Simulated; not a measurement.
# Ti2RuO6: further runs on a relaxed guess, part 4 of 4

Aim: for this structure of Ti2RuO6, see whether it has a gap, which orbitals make up the states near it and how charge is shared, tighten the relaxation and test it by its phonons.

DFT PBE, scalar-relativistic, plane waves, PAW.

### Step 7. Zone-centre modes

input.yaml reads:

```yaml
crystal:
  lattice:
    - [4.8495374631, -2.8796635331, -0.0461409362]
    - [4.8495374631, 2.8796635331, -0.0461409362]
    - [-0.1295603391, 0.0, 6.3079631873]
  atoms:
    - { symbol: Ti, position: [0.4790820004, 0.9939750016, 0.1639453278] }
    - { symbol: Ti, position: [0.0060249984, 0.5209179996, 0.8360546722] }
    - { symbol: Ru, position: [0.5058500527, 0.4941499473, 0.5] }
    - { symbol: O, position: [0.1894100518, 0.2348071921, 0.0138405328] }
    - { symbol: O, position: [0.5721958749, 0.1704955786, 0.3674328446] }
    - { symbol: O, position: [0.2517151312, 0.5989753391, 0.7103320284] }
    - { symbol: O, position: [0.8295044214, 0.4278041251, 0.6325671554] }
    - { symbol: O, position: [0.4010246609, 0.7482848688, 0.2896679716] }
    - { symbol: O, position: [0.7651928079, 0.8105899482, 0.9861594672] }
basis:
  ecutwfc: 420
kpoints:
  mp_grid: { grid: [8, 8, 6] }
hamiltonian:
  xc: pbe
scf:
  occupations: { method: gaussian, width: 0.01 }
output:
  eigenvalues: true
phonons:
  method: dfpt
  eigenvectors: true
```

On the command line:

```
> dft run input.yaml --threads 4 --pin off --max-ram 8192MiB --backend cpu --events-out ev --progress --plain --runs-dir out
```

Log:

```text
Warning: RAYON_NUM_THREADS=4 ignored (pool sized by the plan → 4); use --threads N
Engine: dft, aarch64-unknown-linux-gnu
Pseudopotentials: kind: paw
Pseudopotential: Ti, paw, valence charge 12, recommended cutoff 420 eV (normal), Ti.paw
Pseudopotential: Ru, paw, valence charge 16, recommended cutoff 420 eV (normal), Ru.paw
Pseudopotential: O, paw, valence charge 6, recommended cutoff 420 eV (normal), O.paw
Functional definition: PBE
  parameter kappa = 0.804
  parameter beta = 0.06672455060314922
  exchange = pbe_x(kappa = kappa, mu = beta*pi^2/3)
  correlation = pbe_c(beta = beta)
Crystal: 9 atoms, lattice volume = 176.147 Å³
Basis set: ecut = 420 eV, 3459 PW (Γ), exchange–correlation on 80×80×90 points (8 copies of the dense FFT grid, shifted against one another)
Bands: 47, of which v1, the nominal top of the filled ones, is band 38 counted from 1 (37 counted from 0)
Symmetry: 2 space group operations
k-points: 196 of 384 (irreducible under 1 space group operation, time reversal used)
Non-local potential: Ti, projectors of the file, l = 0: 3, l = 1: 2, l = 2: 3, l = 3: 1
Non-local potential: Ru, projectors of the file, l = 0: 3, l = 1: 2, l = 2: 2, l = 3: 1
Non-local potential: O, projectors of the file, l = 0: 2, l = 1: 2, l = 2: 1
PAW form: soft (Blöchl's): semilocal exchange-correlation on the pseudo side does not see the compensation charge
PAW one-centre angular grid: Ti, 590 points (default); XC on 64 Gauss nodes
PAW one-centre angular grid: Ru, 590 points (default); XC on 64 Gauss nodes
PAW one-centre angular grid: O, 110 points (default); XC on 64 Gauss nodes
Initial density: superposition of atomic densities (neutral atoms: chi_scale 0, normalization atom), corrected by the library's trained network
Initial wavefunctions: pseudopotential atomic-orbital guess
Functional: x = pbe(κ = 0.804, μ = 0.2195149727645171), c = pbe(β = 0.06672455060314922)
SCF iter   1: F=—  HF=-14286.692943 eV  |F-HF|=—  |Δ(HF+E_count)|=         —  Δρ=1.34e-2  dr2=1.01e-1  ethr=1.77e-3  ⟨swp⟩=5.0  Hψ=33944  notcnv=0
preconditioner: auto → Resta (q_TF=auto, 2.372 Å⁻¹)  ε∞=5.4  [insulator: Δε(μ)=0.235 eV  Ē_g=9.610 eV  σ=0.010 eV  W_gap=1.00  n_scr=34 (ndim 8)  ℏωp=20.2 eV  f_vac=0.338  D(μ)=0.00/eV (n_scr^D=0)  ε∞_Penn≈5.4]
SCF iter   2: F=—  HF=-14286.682412 eV  |F-HF|=—  |Δ(HF+E_count)|=   1.05e-2  Δρ=7.17e-3  dr2=2.58e-2  ethr=1.33e-4  ⟨swp⟩=2.0  Hψ=11918  notcnv=0  defer=626
SCF iter   3: F=—  HF=-14286.681349 eV  |F-HF|=—  |Δ(HF+E_count)|=   1.06e-3  Δρ=3.10e-3  dr2=1.49e-2  ethr=3.40e-5  ⟨swp⟩=2.0  Hψ=13843  notcnv=0  defer=626
SCF iter   4: F=—  HF=-14286.680158 eV  |F-HF|=—  |Δ(HF+E_count)|=   1.19e-3  Δρ=7.91e-4  dr2=1.12e-3  ethr=1.97e-5  ⟨swp⟩=2.0  Hψ=12582  notcnv=0  defer=626
SCF iter   5: F=—  HF=-14286.680081 eV  |F-HF|=—  |Δ(HF+E_count)|=   7.78e-5  Δρ=3.47e-4  dr2=2.41e-4  ethr=1.48e-6  ⟨swp⟩=2.0  Hψ=16164  notcnv=0  defer=626
SCF iter   6: F=—  HF=-14286.680132 eV  |F-HF|=—  |Δ(HF+E_count)|=   5.13e-5  Δρ=2.21e-4  dr2=1.04e-4  ethr=3.17e-7  ⟨swp⟩=2.0  Hψ=12884  notcnv=0  defer=626
SCF iter   7: F=—  HF=-14286.680128 eV  |F-HF|=—  |Δ(HF+E_count)|=   3.51e-6  Δρ=6.67e-5  dr2=1.48e-5  ethr=1.37e-7  ⟨swp⟩=2.0  Hψ=12512  notcnv=0  defer=626
SCF iter   8: F=—  HF=-14286.680135 eV  |F-HF|=—  |Δ(HF+E_count)|=   7.08e-6  Δρ=2.21e-5  dr2=1.95e-6  ethr=1.94e-8  ⟨swp⟩=2.0  Hψ=11833  notcnv=0  defer=626
SCF iter   9: F=—  HF=-14286.680184 eV  |F-HF|=—  |Δ(HF+E_count)|=   4.90e-5  Δρ=1.23e-5  dr2=3.45e-7  ethr=2.57e-9  ⟨swp⟩=2.0  Hψ=13158  notcnv=0  defer=626
SCF iter  10: F=—  HF=-14286.680185 eV  |F-HF|=—  |Δ(HF+E_count)|=   1.39e-7  Δρ=1.26e-5  dr2=2.72e-7  ethr=4.54e-10  ⟨swp⟩=2.1  Hψ=13638  notcnv=0  defer=626
SCF iter  11: F=—  HF=-14286.680185 eV  |F-HF|=—  |Δ(HF+E_count)|=   8.43e-9  Δρ=3.34e-6  dr2=1.81e-8  ethr=3.58e-10  ⟨swp⟩=2.0  Hψ=12364  notcnv=0  defer=626
SCF iter  12: F=—  HF=-14286.680185 eV  |F-HF|=—  |Δ(HF+E_count)|=   1.15e-8  Δρ=1.19e-6  dr2=3.52e-9  ethr=2.38e-11  ⟨swp⟩=2.0  Hψ=12506  notcnv=0  defer=626
SCF iter  13: F=—  HF=-14286.680185 eV  |F-HF|=—  |Δ(HF+E_count)|=   1.63e-9  Δρ=6.88e-7  dr2=1.34e-9  ethr=4.63e-12  ⟨swp⟩=2.0  Hψ=12506  notcnv=0  defer=626
SCF iter  14: F=—  HF=-14286.680185 eV  |F-HF|=—  |Δ(HF+E_count)|=  1.38e-10  Δρ=3.10e-7  dr2=1.93e-10  ethr=1.76e-12  ⟨swp⟩=2.0  Hψ=11330  notcnv=0  defer=626
SCF iter  15: F=—  HF=-14286.680185 eV  |F-HF|=—  |Δ(HF+E_count)|=  3.46e-11  Δρ=1.26e-7  dr2=3.53e-11  ethr=1.00e-12  ⟨swp⟩=2.0  Hψ=9092  notcnv=0  defer=626
SCF iter  16: F=—  HF=-14286.680185 eV  |F-HF|=—  |Δ(HF+E_count)|=  3.46e-11  Δρ=9.26e-8  dr2=1.67e-11  ethr=1.00e-12  ⟨swp⟩=10.4  Hψ=41498  notcnv=0
SCF iter  17: F=-14286.680185 eV  HF=-14286.680185 eV  |F-HF|=0.00e0  |Δ(HF+E_count)|=    0.00e0  Δρ=3.72e-8  dr2=2.62e-12  ethr=1.00e-12  ⟨swp⟩=5.0  Hψ=36261  notcnv=0
SCF 1 converged in 17 iterations: F = -14286.680185 eV  dr2 = 2.62e-12
DFPT response loops at Γ: preconditioner auto → none (the input reference at scf.mixing.eps_inf says where Resta's filter doesn't serve); β = 0.50; Broyden in place of MSR1
SCF converged after 17 iterations
Free energy (F): -14286.680185 eV
Harris-Foulkes:  -14286.680185 eV  (|F-HF|=0.00e0)
Internal energy: -14286.680185 eV  (E = F + TS)
E sigma→0 (E₀):  -14286.680185 eV
Fermi energy:    4.031394 eV
--- Per-component energies (eV) ---
  E_band       = -1144.558315
  E_kinetic    = 2099.068764
  E_local      = -9315.666980  (includes V_loc(G=0)·N_el)
  E_nonlocal   = 642.133715
  E_hartree    = 3620.676584
  E_xc         = -822.314386
  E_vxc        = -1039.420419  (∫ρ·V_xc dr)
  E_paw        = -6500.947095  (= ΣΔE_a)
  E_vpaw       = -772.040970  (= ΣTr[D̂ρ^β])
  E_aug_tail   = 0.014410  (compensation charges beyond the density's cutoff)
  E_ewald      = -4009.645197
  E_smearing   = -0.000000  (= −TS)
  E_closure    = -0.000000  (closes the sum)
  Σ components = -14286.680185   (vs F -14286.680185, Δ=0.00e0)
--- Band table (eV; the first three rows and the last of 196) ---
  k-point 0: bands = ["-70.3993", "-53.6374", "-53.6321", "-40.5219", "-40.4448", "-40.3655", "-30.0914", "-30.0641", "-30.0196", "-30.0110", "-29.9752", "-29.9432", "-15.0315", "-14.7027", "-14.5884", "-14.5764", "-14.0511", "-13.7865", "-2.7685", "-2.6255", "-2.5174", "-2.0659", "-1.8378", "-1.6187", "-1.2041", "-1.1324", "-0.8687", "-0.3232", "-0.0563", "0.2241", "0.2636", "0.3134", "0.4140", "0.7430", "0.8027", "1.2629", "3.1742", "3.6954", "4.2235", "4.6495", "4.9609", "5.6841", "5.9161", "6.5288", "6.7049", "7.0453", "7.1977"]
  k-point 1: bands = ["-70.3993", "-53.6374", "-53.6321", "-40.5219", "-40.4448", "-40.3655", "-30.0914", "-30.0640", "-30.0197", "-30.0110", "-29.9754", "-29.9432", "-15.0190", "-14.7196", "-14.5891", "-14.5757", "-14.0467", "-13.7865", "-2.7681", "-2.6396", "-2.5144", "-2.0629", "-1.8383", "-1.5867", "-1.2002", "-1.1478", "-0.8145", "-0.3693", "-0.0851", "-0.0056", "0.1361", "0.3652", "0.6437", "0.7544", "0.9066", "1.2994", "3.2242", "3.6031", "4.2188", "4.5734", "4.8691", "5.6546", "5.9561", "6.5955", "6.8536", "7.1098", "7.1605"]
  k-point 2: bands = ["-70.3993", "-53.6374", "-53.6321", "-40.5219", "-40.4448", "-40.3655", "-30.0914", "-30.0637", "-30.0197", "-30.0109", "-29.9756", "-29.9432", "-14.9889", "-14.7582", "-14.5903", "-14.5744", "-14.0383", "-13.7865", "-2.7681", "-2.6642", "-2.5090", "-2.0639", "-1.8327", "-1.5113", "-1.1919", "-1.1769", "-0.6923", "-0.4399", "-0.3543", "-0.0633", "0.0601", "0.3330", "0.6620", "0.9758", "1.0910", "1.3722", "3.3272", "3.4378", "4.1738", "4.4318", "4.7007", "5.6047", "6.0278", "6.7402", "7.0009", "7.2179", "7.3750"]
  k-point 195: bands = ["-70.3993", "-53.6374", "-53.6321", "-40.5219", "-40.4448", "-40.3655", "-30.0915", "-30.0637", "-30.0199", "-30.0113", "-29.9754", "-29.9434", "-14.8343", "-14.7585", "-14.7440", "-14.5652", "-14.0377", "-13.7923", "-2.8068", "-2.5787", "-2.4849", "-2.0795", "-1.7083", "-1.3640", "-1.2402", "-0.8926", "-0.7598", "-0.6341", "-0.5205", "-0.3868", "0.0476", "0.2443", "0.4360", "0.6979", "0.9239", "1.2539", "3.5002", "3.9242", "4.9188", "4.9485", "5.3021", "5.6210", "5.7717", "6.4775", "6.7303", "7.0135", "7.1474"]
--- Phonons (Γ-DFPT): 15 representative perturbations + reference, on 196 of 384 k-points (Σ response iterations 60) ---
  k mesh reduced under 1 symmetry operation, with k and −k counted as one. Each operation leaves every solved perturbation unchanged. A smaller set is not used because it would not reduce the number of displacements times k-points to solve
  ASR residual: 4.561e-4 → 0.000e0 eV/Å²; symmetrization residual: 3.732e-6 eV/Å²
  ASR residual per site (eV/Å²): 9.06e-5 9.06e-5 1.28e-5 4.56e-4 2.05e-5 2.80e-5 2.05e-5 2.80e-5 4.56e-4
  Γ frequencies (cm⁻¹): 0.00 0.00 0.00 57.80 67.95 84.20 115.25 142.97 147.86 157.29 196.18 228.58 247.13 260.07 278.15 319.91 391.69 442.31 447.55 449.76 509.33 628.04 631.25 654.63 664.02 847.59 877.08
  non-analytic LO–TO correction: not included (Born effective charges unavailable; polar crystals: no LO–TO splitting at Γ)
```

Run time: 14 min. Hardware: 4 threads of Arm Neoverse V2, shared host; peak memory 4.7 GiB.

The optical modes at Γ, the three translations left out (i: imaginary):

| cm⁻¹ | THz | modes |
| --- | --- | --- |
| 58 | 1.73 | 1 |
| 68 | 2.04 | 1 |
| 84 | 2.52 | 1 |
| 115 | 3.46 | 1 |
| 143 | 4.29 | 1 |
| 148 | 4.43 | 1 |
| 157 | 4.72 | 1 |
| 196 | 5.88 | 1 |
| 229 | 6.85 | 1 |
| 247 | 7.41 | 1 |
| 260 | 7.80 | 1 |
| 278 | 8.34 | 1 |
| 320 | 9.59 | 1 |
| 392 | 11.74 | 1 |
| 442 | 13.26 | 1 |
| 448 | 13.42 | 1 |
| 450 | 13.48 | 1 |
| 509 | 15.27 | 1 |
| 628 | 18.83 | 1 |
| 631 | 18.92 | 1 |
| 655 | 19.63 | 1 |
| 664 | 19.91 | 1 |
| 848 | 25.41 | 1 |
| 877 | 26.29 | 1 |

Displacements in the lowest optical mode (58 cm⁻¹), eigenvector over the root of the mass, scaled so that the longest move is 1.

| atom | x | y | z |
| --- | --- | --- | --- |
| Ti1 | -0.12 | -0.15 | 0.05 |
| Ti2 | 0.12 | -0.15 | -0.05 |
| Ru3 | 0.00 | 0.14 | 0.00 |
| O4 | -0.05 | -0.65 | -0.76 |
| O5 | -0.36 | 0.41 | 0.22 |
| O6 | 0.30 | 0.24 | 0.11 |
| O7 | 0.36 | 0.41 | -0.22 |
| O8 | -0.30 | 0.24 | -0.11 |
| O9 | 0.05 | -0.65 | 0.76 |

Displacements in the highest mode (877 cm⁻¹), eigenvector over the root of the mass, scaled so that the longest move is 1.

| atom | x | y | z |
| --- | --- | --- | --- |
| Ti1 | 0.02 | 0.03 | -0.09 |
| Ti2 | 0.02 | -0.03 | -0.09 |
| Ru3 | 0.02 | 0.00 | 0.09 |
| O4 | -0.07 | -0.80 | 0.59 |
| O5 | -0.39 | -0.21 | -0.33 |
| O6 | 0.33 | -0.20 | -0.27 |
| O7 | -0.39 | 0.21 | -0.33 |
| O8 | 0.33 | 0.20 | -0.27 |
| O9 | -0.07 | 0.80 | 0.59 |

### Step 8. Summary of results

What follows sums up all 4 parts.

```
                                 quantity                                   value
                                      gap           0.21 eV, indirect on the path
                            Bader charges  Ti +2.16, Ru +1.78, O -1.11 to -0.97 e
optical modes at Γ (without the LO field)                          58 to 877 cm⁻¹
```

What this shows: The gap is 0.21 eV, with the valence top at M2 and the conduction bottom at A on the path. Of the projected weight, the top eV of the valence band is Ru 4d (53 %) and O 2p (32 %), and the lowest eV of the conduction band Ru 4d (47 %) and O 2p (25 %). Bader charges of up to 2.2 e point to polar bonding. All optical modes at Γ are real, so no distortion that keeps the cell lowers the energy to second order; that says nothing of other wave vectors. These are transverse frequencies: in a polar insulator the field of longitudinal modes, left out here, lifts some of them.
